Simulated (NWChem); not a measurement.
**Ionisation of cyclopentadiene (C5H6)**

SMILES: C1=CCC=C1
```xyz
11

C     -0.7350     0.0000     0.9933
C     -1.1810     0.0000    -0.2839
C      0.0000     0.0000    -1.2165
C      1.1810     0.0000    -0.2839
C      0.7350     0.0000     0.9933
H     -1.3547     0.0000     1.8923
H     -2.2214     0.0000    -0.6124
H      0.0000     0.8818    -1.8865
H      0.0000    -0.8818    -1.8865
H      2.2214     0.0000    -0.6124
H      1.3547     0.0000     1.8923
```
Charge 0, spin multiplicity 1.

All runs are NWChem calculations. All single points use one geometry, from B3LYP/def2-SVP, a minimum by its harmonic frequencies. It is one conformer; others weren't searched.

Basis set: def2-TZVP. The species with one electron less has spin multiplicity 2 and keeps the geometry of the parent. Δ marks differences of total energies (open shells unrestricted; coupled cluster on restricted open-shell references). −ε marks an orbital energy of the parent. That orbital need not have the symmetry of the hole or added electron in the Δ rows.

The correlated methods keep 5 core orbitals frozen. B3LYP has NWChem's definition, with VWN1-RPA local correlation. The stability of the SCF solutions was not checked.

Problem. For the first vertical ionisation energy, G0W0@HF gives 8.72 eV and −ε(HOMO) of B3LYP gives 6.11 eV. What do ΔB2PLYP, ΔPBE, G0W0@PBE0 give?

Solution. ΔB2PLYP: 8.46 eV; ΔPBE: 8.42 eV; G0W0@PBE0: 8.31 eV.
